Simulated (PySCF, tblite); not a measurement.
# C₄H₁₃PSi₂: infrared bands, NMR shifts, electronic excitations, core binding energies and K edges in gas and solvents

Aim: compute the infrared bands, NMR shifts, electronic excitations, core binding energies and K edges of C₄H₁₃PSi₂ (`CC[Si@@H]1CC[SiH2]P1`), and see what a dielectric continuum does where one was used.

Programs: tblite 0.8.0 and PySCF 2.14.0, with density-fitted response routines of our own. Each step states its level of theory. These are calculated values for one molecule, in the gas phase or a continuum, unless marked as measured. Atoms count from 0, in the outputs and in this text.

### 1 The molecule as given

20 atoms, charge 0, multiplicity 1; geometry from: force field or distance geometry start.

Bonds of the start (Å): C0–C1 1.53, C1–Si2 1.84, Si2–C3 1.90, C3–C4 1.53, C4–Si5 1.87, Si5–P6 2.24, P6–Si2 2.25, C0–H7 1.09, C0–H8 1.10, C0–H9 1.09, C1–H10 1.10, C1–H11 1.11, Si2–H12 1.47, C3–H13 1.10, C3–H14 1.09, C4–H15 1.10, C4–H16 1.10, Si5–H17 1.48, Si5–H18 1.49, P6–H19 1.40.

### 2 Optimising the geometry with GFN2-xTB

Job settings and geometry (Å):

```
{"job": {"kind": "relax", "xc": "GFN2-xTB", "basis": "xTB"}, "charge": 0, "multiplicity": 1}
C      3.032300     0.225500     0.189100
C      1.875800    -0.694100     0.574700
Si     0.353900    -0.575100    -0.460400
C     -0.473300     1.129700    -0.350800
C     -1.997700     1.014900    -0.486000
Si    -2.678600    -0.347700     0.605100
P     -1.206900    -2.008000     0.288700
H      3.364900     0.041200    -0.831000
H      2.732300     1.277700     0.258700
H      3.874600     0.075900     0.861400
H      2.243700    -1.733200     0.548700
H      1.612400    -0.499700     1.630700
H      0.605000    -0.921800    -1.869400
H     -0.223200     1.558400     0.631500
H     -0.068400     1.804200    -1.102300
H     -2.467000     1.977200    -0.235000
H     -2.253100     0.794900    -1.532700
H     -4.038200    -0.778000     0.210700
H     -2.608600     0.065500     2.037400
H     -1.685100    -2.396900    -0.972100
```

On the command line:

```sh
> OMP_NUM_THREADS=1 python probes_run.py task.json out
```

One launch serves the whole session: the jobs run in the order shown.

What it wrote:

```text
step      E/eV     max force
  0    -575.65982    1.613
  1    -575.72569    0.354
  2    -575.73760    0.256
  3    -575.74660    0.221
  4    -575.75295    0.235
  5    -575.75673    0.149
  6    -575.75827    0.097
  7    -575.75939    0.089
  8    -575.76065    0.095
  9    -575.76197    0.104
 10    -575.76309    0.084
 11    -575.76389    0.071
 12    -575.76440    0.056
 13    -575.76474    0.037
 14    -575.76501    0.040
 15    -575.76527    0.047
 16    -575.76555    0.042
 17    -575.76581    0.037
 18    -575.76601    0.030
 19    -575.76618    0.031
 20    -575.76637    0.035
 21    -575.76657    0.043
 22    -575.76674    0.037
 23    -575.76686    0.023
 24    -575.76695    0.020
 25    -575.76702    0.022
 26    -575.76708    0.028
 27    -575.76714    0.024
 28    -575.76720    0.019
 29    -575.76726    0.025
 30    -575.76735    0.027
 31    -575.76746    0.030
 32    -575.76758    0.027
 33    -575.76770    0.024
 34    -575.76781    0.025
 35    -575.76791    0.027
 36    -575.76803    0.030
 37    -575.76815    0.026
 38    -575.76827    0.027
 39    -575.76839    0.032
 40    -575.76853    0.035
 41    -575.76868    0.029
 42    -575.76881    0.024
 43    -575.76891    0.023
 44    -575.76900    0.028
 45    -575.76913    0.029
 46    -575.76928    0.026
 47    -575.76940    0.020
 48    -575.76949    0.016
 49    -575.76957    0.020
 50    -575.76965    0.025
 51    -575.76974    0.024
 52    -575.76982    0.021
 53    -575.76989    0.026
 54    -575.76998    0.030
 55    -575.77007    0.025
 56    -575.77013    0.016
 57    -575.77018    0.012
 58    -575.77021    0.014
 59    -575.77025    0.016
 60    -575.77029    0.014
 61    -575.77032    0.013
 62    -575.77036    0.016
 63    -575.77042    0.025
 64    -575.77051    0.029
 65    -575.77063    0.025
 66    -575.77073    0.025
 67    -575.77082    0.023
 68    -575.77090    0.020
 69    -575.77100    0.026
 70    -575.77112    0.025
 71    -575.77123    0.025
 72    -575.77133    0.026
 73    -575.77143    0.028
 74    -575.77151    0.024
 75    -575.77158    0.017
 76    -575.77162    0.018
 77    -575.77166    0.016
 78    -575.77171    0.020
 79    -575.77179    0.023
 80    -575.77188    0.028
 81    -575.77198    0.026
 82    -575.77205    0.023
 83    -575.77210    0.017
 84    -575.77216    0.018
 85    -575.77222    0.021
 86    -575.77229    0.021
 87    -575.77235    0.017
 88    -575.77241    0.017
 89    -575.77247    0.025
 90    -575.77253    0.023
 91    -575.77258    0.014
 92    -575.77260    0.010
 93    -575.77262    0.009
```

Step by step: (not every step is listed)

| step | energy from step 0 (eV) | largest force (eV/Å) |
| --- | --- | --- |
| 0 | 0.0000 | 1.6131 |
| 1 | -0.0659 | 0.3540 |
| 2 | -0.0778 | 0.2560 |
| 3 | -0.0868 | 0.2213 |
| 4 | -0.0931 | 0.2351 |
| 5 | -0.0969 | 0.1486 |
| 6 | -0.0985 | 0.0965 |
| 7 | -0.0996 | 0.0890 |
| 8 | -0.1008 | 0.0949 |
| 16 | -0.1057 | 0.0415 |
| 24 | -0.1071 | 0.0197 |
| 32 | -0.1078 | 0.0275 |
| 40 | -0.1087 | 0.0348 |
| 48 | -0.1097 | 0.0160 |
| 56 | -0.1103 | 0.0158 |
| 64 | -0.1107 | 0.0292 |
| 72 | -0.1115 | 0.0263 |
| 80 | -0.1121 | 0.0276 |
| 88 | -0.1126 | 0.0171 |
| 89 | -0.1127 | 0.0246 |
| 90 | -0.1127 | 0.0229 |
| 91 | -0.1128 | 0.0145 |
| 92 | -0.1128 | 0.0104 |
| 93 | -0.1128 | 0.0095 |

Distances of close pairs at the start and the end, largest changes first:

| bond | before (Å) | after (Å) | change (Å) |
| --- | --- | --- | --- |
| C1–Si2 | 1.844 | 1.902 | +0.058 |
| C4–Si5 | 1.874 | 1.915 | +0.041 |
| Si5–H18 | 1.492 | 1.467 | -0.026 |
| P6–H19 | 1.403 | 1.379 | -0.024 |
| Si2–C3 | 1.898 | 1.920 | +0.022 |
| Si5–H17 | 1.480 | 1.464 | -0.016 |
| C1–H11 | 1.106 | 1.092 | -0.014 |
| C1–H10 | 1.103 | 1.090 | -0.013 |

The next job starts from the end point, and lists it.

### 3 Vibrational analysis with GFN2-xTB

Job settings and geometry (Å):

```
{"job": {"kind": "ir", "xc": "GFN2-xTB", "basis": "xTB"}, "charge": 0, "multiplicity": 1}
C      2.993226     0.259124     0.126770
C      1.952579    -0.758288     0.570461
Si     0.331159    -0.625996    -0.414812
C     -0.445963     1.123668    -0.266564
C     -1.955449     1.069193    -0.490914
Si    -2.738828    -0.344522     0.535941
P     -1.219583    -1.989318     0.488198
H      3.247299     0.114315    -0.920207
H      2.614747     1.271354     0.244951
H      3.904515     0.164613     0.714504
H      2.359780    -1.763193     0.457792
H      1.747902    -0.626649     1.634555
H      0.563808    -0.942395    -1.837349
H     -0.248333     1.510896     0.736223
H      0.013943     1.822448    -0.967286
H     -2.410925     2.029889    -0.246727
H     -2.152517     0.891539    -1.550506
H     -4.025115    -0.756300    -0.028599
H     -2.907559     0.066800     1.933458
H     -1.629831    -2.506498    -0.722924
```

What it wrote:

```text
mode    cm-1     km/mol
  1      34.4      0.75
  2      54.3      0.70
  3      99.5      0.72
  4     137.0      2.58
  5     195.7      3.02
  6     207.1      0.43
  7     247.3      2.61
  8     279.9      2.21
  9     354.4      5.51
 10     438.6     42.24
 11     469.3      8.33
 12     473.9     65.39
 13     532.1     15.46
 14     576.5     39.49
 15     615.4     81.51
 16     620.2    137.87
 17     652.8     39.68
 18     672.3    123.40
 19     685.0    102.74
 20     718.1     81.19
 21     728.0     69.77
 22     752.5    254.48
 23     763.4     47.66
 24     773.4    162.87
 25     834.7     63.38
 26     975.4     11.71
 27    1018.3     12.71
 28    1055.7      4.89
 29    1062.5     20.85
 30    1081.7     17.28
 31    1126.3      1.84
 32    1234.4      2.03
 33    1274.3      3.71
 34    1275.4      6.77
 35    1283.9      3.57
 36    1418.4      0.46
 37    1473.8      0.92
 38    1478.4      2.22
 39    1486.1      0.84
 40    1511.8      2.29
 41    1512.7      2.66
 42    2143.3    254.34
 43    2222.8    185.55
 44    2240.0    286.28
 45    2335.9    194.82
 46    2950.8     17.98
 47    2962.6     48.10
 48    2968.3     54.49
 49    2970.8     19.85
 50    2981.6     22.04
 51    2990.1     29.42
 52    3018.3     49.16
 53    3035.0     48.26
 54    3041.6     28.02
```

The strongest bands and the atoms that carry them (share of the mass-weighted mode):

```
cm⁻¹  km/mol                                  atoms
 620   137.9           H12 48 %, H19 12 %, H17 10 %
 672   123.4  H19 22 %, Si2 20 %, C3 19 %, H12 15 %
 752   254.5            Si2 16 %, H10 15 %, C1 12 %
 773   162.9            H18 23 %, H17 23 %, C3 10 %
2143   254.3                               H12 97 %
2223   185.6                               H18 95 %
2240   286.3                               H17 96 %
2336   194.8                               H19 96 %
```

### 4 Optimising the geometry at PBE0-D3(BJ)/def2-SVP

Job settings and geometry (Å):

```
{"job": {"xc": "PBE0", "basis": "def2-SVP", "d3": "d3bj", "grid": 1, "shake": 0.01, "kind": "geom"}, "charge": 0, "multiplicity": 1}
C      3.013640     0.233570     0.130950
C      1.946900    -0.762810     0.568310
Si     0.310960    -0.628320    -0.423460
C     -0.412730     1.125930    -0.270090
C     -1.958260     1.062510    -0.501470
Si    -2.742740    -0.339700     0.533560
P     -1.210010    -1.991320     0.488440
H      3.262760     0.119770    -0.925260
H      2.612920     1.276760     0.264300
H      3.901820     0.162180     0.724530
H      2.350920    -1.766110     0.466620
H      1.753710    -0.625730     1.641260
H      0.535530    -0.932180    -1.846950
H     -0.265020     1.513660     0.743230
H      0.009500     1.811680    -0.967020
H     -2.411450     2.043940    -0.239250
H     -2.150580     0.902660    -1.552560
H     -4.034370    -0.750460    -0.022770
H     -2.909710     0.058970     1.935750
H     -1.654770    -2.499600    -0.718010
```

What it wrote:

```text
step   0  E = -1079.66918758  max force = 0.032428
step   1  E = -1079.67693384  max force = 0.004945
step   2  E = -1079.67732110  max force = 0.001575
step   3  E = -1079.67739586  max force = 0.000552
step   4  E = -1079.67743923  max force = 0.000809
step   5  E = -1079.67749123  max force = 0.001057
step   6  E = -1079.67752631  max force = 0.000891
step   7  E = -1079.67754371  max force = 0.000341
step   8  E = -1079.67755095  max force = 0.000273
optimisation converged
```

Wall time 6.3 min (1 thread of Intel Xeon at 2.50GHz, shared host); peak memory 0.76 GiB.

Along the way:

```csv
step,energy from step 0 (eV),largest force component (eV/Å)
0,0.0000,1.6675
1,-0.2108,0.2543
2,-0.2213,0.0810
3,-0.2234,0.0284
4,-0.2245,0.0416
5,-0.2260,0.0544
6,-0.2269,0.0458
7,-0.2274,0.0175
8,-0.2276,0.0140
```

Close pairs (by a distance rule), those that changed most:

| bond | before (Å) | after (Å) | change (Å) |
| --- | --- | --- | --- |
| Si2–P6 | 2.237 | 2.287 | +0.051 |
| P6–H19 | 1.383 | 1.430 | +0.047 |
| C3–H14 | 1.065 | 1.104 | +0.039 |
| C1–Si2 | 1.918 | 1.884 | -0.034 |
| C0–H9 | 1.071 | 1.102 | +0.031 |
| C3–C4 | 1.564 | 1.534 | -0.030 |
| Si5–H18 | 1.467 | 1.497 | +0.030 |
| Si5–H17 | 1.465 | 1.495 | +0.030 |

The final coordinates are the input of the step that follows.

```csv
at the end point,value
point group (found at 0.08 Å tolerance),C1
"rotational constants (GHz, main isotopes)","2.404, 0.938, 0.742"
dipole moment (D),1.95
```

### 5 Nuclear shieldings: PBE0/pcSseg-1

Job settings and geometry (Å):

```
{"job": {"kind": "nmr", "xc": "PBE0", "basis": "pcSseg-1"}, "charge": 0, "multiplicity": 1}
C      3.178818     0.566178     0.226855
C      2.146452    -0.465150     0.674707
Si     0.520829    -0.381002    -0.274252
C     -0.313657     1.320529    -0.104375
C     -1.823965     1.219707    -0.351134
Si    -2.508248    -0.180451     0.728364
P     -1.003071    -1.872664     0.552799
H      3.419982     0.460473    -0.843142
H      2.818191     1.596195     0.378551
H      4.123137     0.467096     0.785542
H      2.544740    -1.489041     0.571834
H      1.911609    -0.344100     1.747121
H      0.763241    -0.698031    -1.719883
H     -0.120046     1.670659     0.926607
H      0.167182     2.055839    -0.772252
H     -2.344206     2.172187    -0.152121
H     -2.029490     0.962766    -1.405496
H     -3.878990    -0.628607     0.334099
H     -2.542121     0.260372     2.158866
H     -1.472151    -2.250547    -0.744164
```

With the program's defaults for keys left out, this is: GIAO PBE0/pcSseg-1 NMR shielding, non-relativistic, gas phase.

What it wrote:

```text
coarse grid: 17280 points
cycle   1  E = -1079.9048547599  dE =  3.175e-01  |g| = 4.489e-01  |ddm| = 3.929e+00
cycle   2  E = -1079.8857732662  dE =  1.908e-02  |g| = 5.248e-01  |ddm| = 8.792e-01
cycle   3  E = -1079.9582206168  dE = -7.245e-02  |g| = 4.390e-02  |ddm| = 5.138e-01
cycle   4  E = -1079.9586593173  dE = -4.387e-04  |g| = 2.307e-02  |ddm| = 1.001e-01
cycle   5  E = -1079.9588194968  dE = -1.602e-04  |g| = 4.308e-03  |ddm| = 3.963e-02
cycle   6  E = -1079.9588237004  dE = -4.204e-06  |g| = 1.655e-03  |ddm| = 6.196e-03
final grid: 150448 points
cycle   7  E = -1079.9993748755  dE = -2.867e-05  |g| = 8.458e-03  |ddm| = 3.044e-02
cycle   8  E = -1079.9993621538  dE =  1.272e-05  |g| = 1.084e-02  |ddm| = 1.900e-02
cycle   9  E = -1079.9993940104  dE = -3.186e-05  |g| = 3.756e-04  |ddm| = 1.118e-02
cycle  10  E = -1079.9993940375  dE = -2.708e-08  |g| = 2.054e-04  |ddm| = 7.649e-04
cycle  11  E = -1079.9993940492  dE = -1.172e-08  |g| = 3.973e-05  |ddm| = 2.593e-04
cycle  12  E = -1079.9993940495  dE = -3.406e-10  |g| = 1.187e-05  |ddm| = 4.647e-05
converged SCF energy = -1079.9993940495

GIAO shielding tensors (ppm)
atom      isotropic    diamagn.    paramagn.     s11        s22        s33       span
  0 C      173.226     244.932     -71.706    165.799    167.205    186.674     20.875
  1 C      173.366     254.881     -81.515    166.220    171.336    182.543     16.322
  2 Si     338.567     882.583    -544.016    255.060    363.938    396.705    141.645
  3 C      173.525     256.305     -82.781    164.968    169.990    185.616     20.648
  4 C      171.875     251.560     -79.685    159.095    170.791    185.739     26.644
  5 Si     372.813     879.761    -506.948    287.265    391.892    439.283    152.018
  6 P      647.405     969.079    -321.675    585.077    647.324    709.813    124.737
  7 H       30.303      28.706       1.597     25.849     28.469     36.591     10.742
  8 H       30.405      29.830       0.575     25.015     30.478     35.721     10.706
  9 H       29.856      26.236       3.620     24.410     26.995     38.163     13.753
 10 H       30.281      31.135      -0.854     24.393     29.878     36.571     12.178
 11 H       30.623      32.685      -2.062     25.892     30.643     35.335      9.443
 12 H       26.755      31.376      -4.621     23.374     25.068     31.823      8.449
 13 H       31.066      33.803      -2.737     25.952     29.820     37.424     11.472
 14 H       29.794      32.493      -2.699     23.523     28.787     37.072     13.549
 15 H       29.900      28.855       1.045     24.022     27.198     38.479     14.458
 16 H       30.889      30.923      -0.034     26.471     27.988     38.207     11.736
 17 H       26.563      28.150      -1.587     22.490     24.166     33.034     10.544
 18 H       27.199      28.968      -1.769     23.150     24.814     33.632     10.482
 19 H       30.623      30.636      -0.012     25.087     26.367     40.416     15.329
```

It took 2.3 min on 1 thread of Intel Xeon at 2.50GHz, shared host; peak memory 1 GiB.

The references, computed at this level on geometries of the same kind, shield at (ppm): 1H TMS 31.27, 13C TMS 184.4, 29Si TMS 352.0, 31P H3PO4 310.1. Their shielding less the atom's gives the shift. The references are single molecules in the gas phase, so shifts against H2O, NH3, PH3, H3PO4 or CFCl3 are not on the usual liquid scales and can be off by tens of ppm. Atoms listed in one row are averaged.

| atoms | environment | σ (ppm) | δ (ppm) | δ scaled to CDCl3 |
| --- | --- | --- | --- | --- |
| C4 | sp3 CH2 bonded to Si | 171.9 | 12.5 | 11.7 |
| C0 | methyl carbon | 173.2 | 11.2 | 10.4 |
| C1 | sp3 CH2 bonded to Si | 173.4 | 11.0 | 10.2 |
| C3 | sp3 CH2 bonded to Si | 173.5 | 10.9 | 10.1 |
| H17 | hydrogen on a silicon bonded to C, P, in a 5-membered ring | 26.56 | 4.70 | – |
| H12 | hydrogen on a silicon bonded to 2 C, P, in a 5-membered ring | 26.75 | 4.51 | – |
| H18 | hydrogen on a silicon bonded to C, P, in a 5-membered ring | 27.20 | 4.07 | – |
| H14 | hydrogen on an sp3 CH2 bonded to Si | 29.79 | 1.47 | 1.61 |
| H15 | hydrogen on an sp3 CH2 bonded to Si | 29.90 | 1.37 | 1.51 |
| H7, H8, H9 | hydrogen on a methyl carbon | 30.19 | 1.08 | 1.24 |
| H10 | hydrogen on an sp3 CH2 bonded to Si | 30.28 | 0.99 | 1.15 |
| H11 | hydrogen on an sp3 CH2 bonded to Si | 30.62 | 0.64 | 0.83 |
| H19 | hydrogen on a phosphorus bonded to 2 Si, in a 5-membered ring | 30.62 | 0.64 | – |
| H16 | hydrogen on an sp3 CH2 bonded to Si | 30.89 | 0.38 | 0.57 |
| H13 | hydrogen on an sp3 CH2 bonded to Si | 31.07 | 0.20 | 0.41 |
| Si2 | silicon bonded to 2 C, P, H, in a 5-membered ring | 338.6 | 13.4 | – |
| Si5 | silicon bonded to C, P, 2 H, in a 5-membered ring | 372.8 | -20.8 | – |
| P6 | phosphorus bonded to 2 Si, H, in a 5-membered ring | 647.4 | -337.3 | – |

The scaled column applies a straight-line fit of computed shieldings to shifts measured in CDCl3 (root-mean-square error 0.21 ppm for H, 2.0 ppm for C).

Charges from the same density, by scheme (e):

| atoms | Mulliken | IAO | Hirshfeld | ESP fit |
| --- | --- | --- | --- | --- |
| C0 | -0.30 | -0.40 | -0.11 | -0.20 |
| C1 | -0.55 | -0.53 | -0.16 | -0.17 |
| Si2 | 0.60 | 0.73 | 0.31 | 0.56 |
| C3 | -0.54 | -0.53 | -0.16 | -0.13 |
| C4 | -0.51 | -0.53 | -0.16 | -0.49 |
| Si5 | 0.44 | 0.57 | 0.27 | 0.50 |
| P6 | -0.38 | -0.25 | -0.10 | -0.50 |

Mayer bond orders: C0–C1 1.05, C1–Si2 0.93, Si2–C3 0.90, C3–C4 1.03, C4–Si5 0.90, Si5–P6 0.95, P6–Si2 0.95.

Ring of atoms Si2, C3, C4, Si5, P6: NICS(0) -5.2, NICS(1) -4.3, NICS(1)zz -1.7 ppm (means of both faces).

Orbitals, density, ELF and potential are computed afterwards from the orbital file.

Frontier orbitals at PBE0/pcSseg-1, with the share of their density that lies nearest to each atom:

```
orbital  energy (eV)                                      lies on
   HOMO        -7.15    P6 64 %; H19 8 %; Si2, Si5 about 6 % each
   LUMO        -0.01  P6 22 %; H19 14 %; Si2, Si5 about 11 % each
```

ELF in a plane through or near 8 of the atoms.

Ten even steps from ' ' (0.00) to '@' (1.00):
```
                                                        
                            ::----::                    
                          ::**####++--                  
                        ..++%%@@@@%%**..                
              ::####..    ++%%%%++##**::                
              @@@@@@%%    ==##::##..++::    ::::        
              %%@@@@%%::..++%%::**::##==::**@@@@==      
              --%%%%**##++==@@%%**%%%%==**@@@@@@@@..    
        ====::::**....@@==..++**++##::..==@@@@@@@@::    
      --@@@@%%++%%%%**%%--..==--..==..::..@@@@@@%%..    
      --@@@@@@==..**--==--**%%++::##%%++--++####--      
      ..**##**++%%##..  ::**==--##**####==              
        ....::@@@@@@--  ..==::::%%++++##--              
            ..@@@@@@::  ::++**++--**@@@@@@::            
              ##@@##    ::++++--  ++@@@@@@--            
                          ::..    ::%%@@%%              
                                    ..--..              
                                                        
                                                        
                                                        
```
The map spans 13.3 Å across and 9.8 Å up, centred on the molecule. Atoms in the plane (x, y in Å): C0 (-3.0, -0.3), C1 (-2.0, 0.8), C3 (0.5, -1.1), P6 (1.2, 2.1), H8 (-2.7, -1.3), H10 (-2.4, 1.8), H15 (2.5, -2.0), H17 (4.1, 0.8).

log10 of the density (e/Å³) in the same plane.

Ten even steps from ' ' (-4.0) to '@' (1.7):
```
                            ..........                  
                        ..::--------::::..              
                      ..::--========--::::              
              ..::::::::--==++++++++==----....          
            ..----==------==++******++==--::::....      
          ..::==++**++====++**##@@##**++==------::..    
        ..::--++**##**++++++**##@@##**++++++====--::    
      ..::--==++**####************************++==::..  
    ..::--==++++**######**************##**####++==::..  
    ..--++****########********++++****##******++--::..  
    ::--++**##@@%%****++++******++********++++==--::    
    ..--==++**####**++==++**####**####**++==----::..    
    ..::--==++**##**++==++**##########**++==--::..      
      ..::--==++++++==--++**********##**++--::..        
        ..::--======----==++++++++++****++--::          
            ..::::::::::--====----========::..          
                ..    ..::::::::::::----::..            
                          ......  ......                
                                                        
                                                        
```
The map spans 13.3 Å across and 9.8 Å up, centred on the molecule. Atoms in the plane (x, y in Å): C0 (-3.0, -0.3), C1 (-2.0, 0.8), C3 (0.5, -1.1), P6 (1.2, 2.1), H8 (-2.7, -1.3), H10 (-2.4, 1.8), H15 (2.5, -2.0), H17 (4.1, 0.8).

On the surface of density 0.002 e/bohr³ the electrostatic potential runs from -1.02 V near P6 to 0.83 V near H13.

(Part 1 of 3 ends here.)
